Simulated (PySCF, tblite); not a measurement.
# C₂H₅B₂NO₃: geometry, infrared bands and NMR shifts

Aim: predict the infrared bands and NMR shifts of C₂H₅B₂NO₃ (`OB(O)[B@@-]1(O)CC#[N+]1`).

Computed with tblite 0.8.0 and PySCF 2.14.0, with density-fitted response routines of our own, on a single molecule in the gas phase. Atoms count from 0, in the outputs and in this text.

### Step 1. Starting geometry

13 atoms, charge 0, multiplicity 1; geometry from: force field or distance geometry start.

Bonds of the start (Å): O0–B1 1.46, B1–O2 1.46, B1–B3 1.70, B3–O4 1.49, B3–C5 1.63, C5–C6 1.43, C6–N7 1.15, N7–B3 1.51, O0–H8 0.99, O2–H9 0.98, O4–H10 0.99, C5–H11 1.11, C5–H12 1.11.

### Step 2. Geometry optimisation with GFN2-xTB

What the job is given:

```
{"job": {"kind": "relax", "xc": "GFN2-xTB", "basis": "xTB"}, "charge": 0, "multiplicity": 1}
O     -2.669800    -1.419500    -1.408100
B     -2.415300    -0.247100    -0.577500
O     -3.235700     0.005900     0.605500
B     -1.153400     0.822300    -0.971300
O     -0.118100     0.876600     0.101700
C     -1.628800     2.291800    -1.478100
C     -0.927200     1.589700    -2.508500
N     -0.522000     0.527500    -2.316100
H     -2.121700    -2.143500    -1.014700
H     -2.796700    -0.466800     1.348700
H     -0.534300     1.361600     0.851800
H     -1.045900     3.146000    -1.073400
H     -2.710800     2.413500    -1.684200
```

Started as:

```sh
$ OMP_NUM_THREADS=1 python probes_run.py task.json out
```

One launch serves the whole session: the jobs run in the order shown.

What it wrote:

```text
step      E/eV     max force
  0    -662.39855    7.456
  1    -662.62666    7.496
  2    -663.20417    2.812
  3    -663.33022    3.006
  4    -663.40334    1.047
  5    -663.47926    1.023
  6    -663.51971    1.130
  7    -663.58422    1.037
  8    -663.66932    0.886
  9    -663.78032    1.111
 10    -663.90648    1.969
 11    -664.11166    1.528
 12    -664.15246    8.593
 13    -664.41774    2.896
 14    -664.47663    3.877
 15    -664.71644    0.809
 16    -664.83308    1.426
 17    -664.95302    1.718
 18    -665.13044    1.370
 19    -665.29063    1.533
 20    -665.52021    1.826
 21    -665.61198    2.490
 22    -665.69092    1.791
 23    -665.81559    1.095
 24    -665.88806    0.654
 25    -665.97782    0.920
 26    -666.02762    1.005
 27    -666.07900    0.714
 28    -666.12151    0.692
 29    -666.16813    0.863
 30    -666.19178    0.594
 31    -666.20961    0.685
 32    -666.22165    0.863
 33    -666.23670    0.318
 34    -666.24580    0.232
 35    -666.25448    0.265
 36    -666.26093    0.214
 37    -666.26744    0.197
 38    -666.27237    0.225
 39    -666.27762    0.229
 40    -666.28208    0.167
 41    -666.28531    0.132
 42    -666.28733    0.115
 43    -666.28933    0.128
 44    -666.29182    0.142
 45    -666.29462    0.122
 46    -666.29717    0.149
 47    -666.29971    0.142
 48    -666.30294    0.215
 49    -666.30728    0.288
 50    -666.31194    0.300
 51    -666.31579    0.232
 52    -666.31850    0.158
 53    -666.32056    0.161
 54    -666.32231    0.116
 55    -666.32350    0.120
 56    -666.32415    0.064
 57    -666.32460    0.057
 58    -666.32518    0.076
 59    -666.32594    0.103
 60    -666.32666    0.087
 61    -666.32716    0.062
 62    -666.32751    0.058
 63    -666.32788    0.073
 64    -666.32839    0.076
 65    -666.32894    0.060
 66    -666.32935    0.044
 67    -666.32957    0.038
 68    -666.32967    0.030
 69    -666.32976    0.024
 70    -666.32987    0.027
 71    -666.32998    0.027
 72    -666.33009    0.032
 73    -666.33020    0.028
 74    -666.33032    0.027
 75    -666.33043    0.023
 76    -666.33050    0.022
 77    -666.33056    0.023
 78    -666.33062    0.024
 79    -666.33073    0.033
 80    -666.33091    0.043
 81    -666.33111    0.045
 82    -666.33128    0.031
 83    -666.33140    0.039
 84    -666.33153    0.044
 85    -666.33173    0.049
 86    -666.33202    0.064
 87    -666.33235    0.067
 88    -666.33268    0.066
 89    -666.33296    0.062
 90    -666.33320    0.041
 91    -666.33339    0.033
 92    -666.33354    0.027
 93    -666.33366    0.025
 94    -666.33375    0.033
 95    -666.33384    0.027
 96    -666.33391    0.031
 97    -666.33399    0.034
 98    -666.33412    0.041
 99    -666.33437    0.056
100    -666.33468    0.058
101    -666.33498    0.044
102    -666.33520    0.048
103    -666.33540    0.046
104    -666.33569    0.066
105    -666.33616    0.065
106    -666.33700    0.105
107    -666.33797    0.134
108    -666.33910    0.048
109    -666.33940    0.068
110    -666.33964    0.038
111    -666.33977    0.052
112    -666.33997    0.040
113    -666.34018    0.059
114    -666.34039    0.028
115    -666.34051    0.053
116    -666.34057    0.026
117    -666.34061    0.021
118    -666.34066    0.028
119    -666.34072    0.020
120    -666.34077    0.023
121    -666.34081    0.016
122    -666.34082    0.011
123    -666.34082    0.005
```

Along the way: (not every step is listed)

| step | energy from step 0 (eV) | largest force (eV/Å) |
| --- | --- | --- |
| 0 | 0.0000 | 7.4558 |
| 1 | -0.2281 | 7.4961 |
| 2 | -0.8056 | 2.8118 |
| 3 | -0.9317 | 3.0056 |
| 4 | -1.0048 | 1.0470 |
| 5 | -1.0807 | 1.0234 |
| 6 | -1.1212 | 1.1302 |
| 7 | -1.1857 | 1.0365 |
| 8 | -1.2708 | 0.8861 |
| 19 | -2.8921 | 1.5328 |
| 30 | -3.7932 | 0.5945 |
| 41 | -3.8868 | 0.1321 |
| 52 | -3.9199 | 0.1577 |
| 63 | -3.9293 | 0.0730 |
| 74 | -3.9318 | 0.0269 |
| 85 | -3.9332 | 0.0494 |
| 96 | -3.9354 | 0.0314 |
| 107 | -3.9394 | 0.1343 |
| 118 | -3.9421 | 0.0278 |
| 119 | -3.9422 | 0.0203 |
| 120 | -3.9422 | 0.0233 |
| 121 | -3.9423 | 0.0164 |
| 122 | -3.9423 | 0.0107 |
| 123 | -3.9423 | 0.0050 |

Distances of close pairs at the start and the end, largest changes first:

| bond | before (Å) | after (Å) | change (Å) |
| --- | --- | --- | --- |
| B3–N7 | 1.515 | 3.419 | +1.904 |
| B3–C6 | 1.733 | 2.474 | +0.741 |
| B3–O4 | 1.492 | 1.329 | -0.163 |
| B1–O2 | 1.462 | 1.353 | -0.108 |
| O0–B1 | 1.459 | 1.368 | -0.092 |
| O0–H8 | 0.990 | 0.954 | -0.035 |
| O4–H10 | 0.985 | 0.962 | -0.024 |
| O2–H9 | 0.984 | 0.961 | -0.024 |

The end geometry stands in the next job.

### Step 3. Infrared spectrum with GFN2-xTB

What the job is given:

```
{"job": {"kind": "ir", "xc": "GFN2-xTB", "basis": "xTB"}, "charge": 0, "multiplicity": 1}
O     -2.358707    -1.521440    -0.697935
B     -2.433480    -0.321733    -0.045655
O     -3.529133    -0.149242     0.729838
B     -1.300664     0.941572    -0.209575
O     -0.221763     1.015018     0.562362
C     -1.500361     2.037975    -1.400750
C     -1.067684     1.431024    -2.623555
N     -0.694086     0.911717    -3.573732
H     -1.610940    -1.670322    -1.272156
H     -4.112178    -0.912501     0.738856
H      0.406695     1.729725     0.423672
H     -0.909767     2.945513    -1.243320
H     -2.547800     2.320817    -1.512373
```

What it wrote:

```text
mode    cm-1     km/mol
  1     -16.8      4.66
  2      25.7      8.09
  3      83.5      3.76
  4     129.3      4.51
  5     167.6      2.07
  6     281.7      3.41
  7     379.2      5.19
  8     402.9     11.42
  9     442.7      8.27
 10     523.1      5.77
 11     552.8     31.05
 12     559.0     74.14
 13     601.9      8.04
 14     671.8    262.17
 15     691.4    140.62
 16     809.3     25.02
 17     880.3     65.02
 18     956.7    129.83
 19     968.4    144.17
 20    1007.7     10.98
 21    1041.7    232.19
 22    1073.6    115.64
 23    1174.6     92.66
 24    1191.5    364.27
 25    1242.1    259.01
 26    1327.9    149.52
 27    1425.4      7.27
 28    2396.1    293.25
 29    2945.7     31.70
 30    2991.2      8.86
 31    3513.7      9.51
 32    3569.3     12.33
 33    3668.2     14.27
```

Which atoms move in the most intense modes:

| cm⁻¹ | km/mol | atoms |
| --- | --- | --- |
| 672 | 262.2 | H9 73 %, B1 12 %, O2 11 % |
| 691 | 140.6 | H10 73 %, O4 11 % |
| 968 | 144.2 | H9 38 %, O2 27 %, H8 17 %, O0 11 % |
| 1042 | 232.2 | H10 37 %, B3 24 % |
| 1192 | 364.3 | B1 58 %, O0 20 %, H9 10 % |
| 1242 | 259.0 | B1 60 %, O2 20 % |
| 1328 | 149.5 | B3 61 %, O4 23 % |
| 2396 | 293.2 | C6 60 %, N7 39 % |

The optimised geometry no longer has the bonds of the starting formula, so what follows describes that rearranged structure.

### Step 4. NMR shieldings: PBE0/pcSseg-1

Same as in step 3 but for these lines:

```diff
@@ -1,2 +1,2 @@
-{"job": {"kind": "ir", "xc": "GFN2-xTB", "basis": "xTB"}, "charge": 0, "multiplicity": 1}
+{"job": {"kind": "nmr", "xc": "PBE0", "basis": "pcSseg-1"}, "charge": 0, "multiplicity": 1}
 O     -2.358707    -1.521440    -0.697935
```

Method: GIAO PBE0/pcSseg-1 NMR shielding, non-relativistic, gas phase.

What it wrote:

```text
coarse grid: 11768 points
cycle   1  E = -408.6927160284  dE =  1.214e+00  |g| = 1.081e+00  |ddm| = 3.313e+00
cycle   2  E = -408.3457511105  dE =  3.470e-01  |g| = 1.734e+00  |ddm| = 2.002e+00
cycle   3  E = -408.8915450048  dE = -5.458e-01  |g| = 2.947e-01  |ddm| = 1.343e+00
cycle   4  E = -408.9085379097  dE = -1.699e-02  |g| = 1.033e-01  |ddm| = 2.414e-01
cycle   5  E = -408.9105930958  dE = -2.055e-03  |g| = 2.688e-02  |ddm| = 8.523e-02
cycle   6  E = -408.9107414552  dE = -1.484e-04  |g| = 7.692e-03  |ddm| = 2.348e-02
cycle   7  E = -408.9107511077  dE = -9.652e-06  |g| = 2.043e-03  |ddm| = 5.676e-03
final grid: 116312 points
cycle   8  E = -408.9813552843  dE = -3.908e-05  |g| = 9.919e-03  |ddm| = 2.278e-02
cycle   9  E = -408.9813325187  dE =  2.277e-05  |g| = 1.516e-02  |ddm| = 1.525e-02
cycle  10  E = -408.9813738069  dE = -4.129e-05  |g| = 8.941e-04  |ddm| = 9.287e-03
cycle  11  E = -408.9813739670  dE = -1.601e-07  |g| = 2.332e-04  |ddm| = 8.035e-04
cycle  12  E = -408.9813739738  dE = -6.851e-09  |g| = 1.246e-04  |ddm| = 1.953e-04
cycle  13  E = -408.9813739764  dE = -2.581e-09  |g| = 4.984e-05  |ddm| = 9.376e-05
cycle  14  E = -408.9813739769  dE = -4.857e-10  |g| = 1.639e-05  |ddm| = 4.234e-05
converged SCF energy = -408.9813739769

GIAO shielding tensors (ppm)
atom      isotropic    diamagn.    paramagn.     s11        s22        s33       span
  0 O      186.950     389.430    -202.480     43.881    256.974    259.996    216.115
  1 B       72.577     195.854    -123.277     53.158     62.791    101.781     48.624
  2 O      202.064     383.265    -181.200     87.433    247.178    271.582    184.150
  3 B       52.659     195.746    -143.086      6.594     43.890    107.495    100.900
  4 O      127.231     393.223    -265.992    -25.758    120.938    286.512    312.270
  5 C      172.226     257.887     -85.661    158.557    173.609    184.512     25.955
  6 C       66.377     262.718    -196.341    -47.637    -44.096    290.863    338.500
  7 N      -32.447     340.670    -373.117   -207.261   -190.314    300.234    507.495
  8 H       27.011      35.951      -8.940     22.141     24.029     34.863     12.723
  9 H       27.229      28.829      -1.601     22.560     22.839     36.286     13.726
 10 H       25.408      33.106      -7.698     22.031     23.203     30.988      8.957
 11 H       30.469      30.079       0.391     26.818     28.803     35.787      8.969
 12 H       29.480      26.411       3.068     26.930     26.997     34.513      7.583
```

Wall time 75 s (1 thread of Intel Xeon at 2.50GHz, shared host); peak memory 0.68 GiB.

Shifts follow as δ = σ(reference) − σ, with reference shieldings (ppm) from runs at the same level and on the same kind of geometry: 1H TMS 31.72, 13C TMS 186.9, 15N NH3 267.7, 17O H2O 336.1, 11B BF3·OEt2 100.1. The references are single molecules in the gas phase, so shifts against H2O, NH3, PH3, H3PO4 or CFCl3 are not on the usual liquid scales and can be off by tens of ppm. Each atom is listed at this fixed geometry, with no averaging over motion; a spectrum would average atoms that exchange fast.

| atoms | σ (ppm) | δ (ppm) |
| --- | --- | --- |
| C6 | 66.4 | 120.5 |
| C5 | 172.2 | 14.7 |
| H10 | 25.41 | 6.31 |
| H8 | 27.01 | 4.71 |
| H9 | 27.23 | 4.49 |
| H12 | 29.48 | 2.24 |
| H11 | 30.47 | 1.25 |
| O4 | 127.2 | 208.8 |
| O0 | 187.0 | 149.1 |
| O2 | 202.1 | 134.0 |
| B3 | 52.7 | 47.4 |
| B1 | 72.6 | 27.5 |
| N7 | -32.4 | 300.2 |

Charges from the same density, by scheme (e):

| atoms | Mulliken | IAO | Hirshfeld | ESP fit |
| --- | --- | --- | --- | --- |
| O0 | -0.42 | -0.55 | -0.26 | -0.69 |
| B1 | 0.52 | 0.39 | 0.18 | 0.51 |
| O2 | -0.41 | -0.54 | -0.26 | -0.70 |
| B3 | 0.24 | 0.28 | 0.17 | 0.49 |
| O4 | -0.36 | -0.47 | -0.22 | -0.67 |
| C5 | -0.41 | -0.46 | -0.12 | -0.56 |
| C6 | 0.00 | 0.15 | 0.08 | 0.40 |
| N7 | -0.25 | -0.27 | -0.25 | -0.49 |

Mayer bond orders: O0–B1 1.19, B1–O2 1.25, B1–B3 0.91, B3–O4 1.37, B3–C5 0.86, C5–C6 1.04, C6–N7 3.04, N7–B3 0.02.


### Step 5. Summary of results

| quantity | value |
| --- | --- |
| strongest single infrared mode (GFN2-xTB) | 1192 cm⁻¹, 364 km/mol |
| zero-point energy (GFN2-xTB) | 53.9 kcal/mol |
| 13C shifts against TMS (PBE0/pcSseg-1) | 120.5, 14.7 ppm |
| 1H shifts against TMS (PBE0/pcSseg-1) | 6.31, 4.71, 4.49, 2.24, 1.25 ppm |
| 17O shifts against H2O (PBE0/pcSseg-1) | 208.8, 149.1, 134.0 ppm |
| 11B shifts against BF3·OEt2 (PBE0/pcSseg-1) | 47.4, 27.5 ppm |
| 15N shifts against NH3 (PBE0/pcSseg-1) | 300.2 ppm |

**Reading.** The optimisation took 123 steps and gained 3.942 eV; among the close pairs (by a distance rule), B3–N7 changed most, from 1.515 to 3.419 Å. The lowest mode is slightly imaginary (17i cm⁻¹), a soft motion within the noise of the Hessian, so the minimum is not strictly shown. The strongest single mode, at 1192 cm⁻¹, moves mainly B1. GFN2-xTB is a fitted tight-binding method: band positions and strengths are rough. Its intensities can rank the bands wrongly. The structure rearranged or came apart on optimisation; the results belong to the end geometry, not to the formula as drawn. Shifts at one fixed geometry are not the observed spectrum, which averages over the motion. At PBE0/pcSseg-1: The widest tensor belongs to N7: span 507 ppm, with a paramagnetic part of -373 ppm.
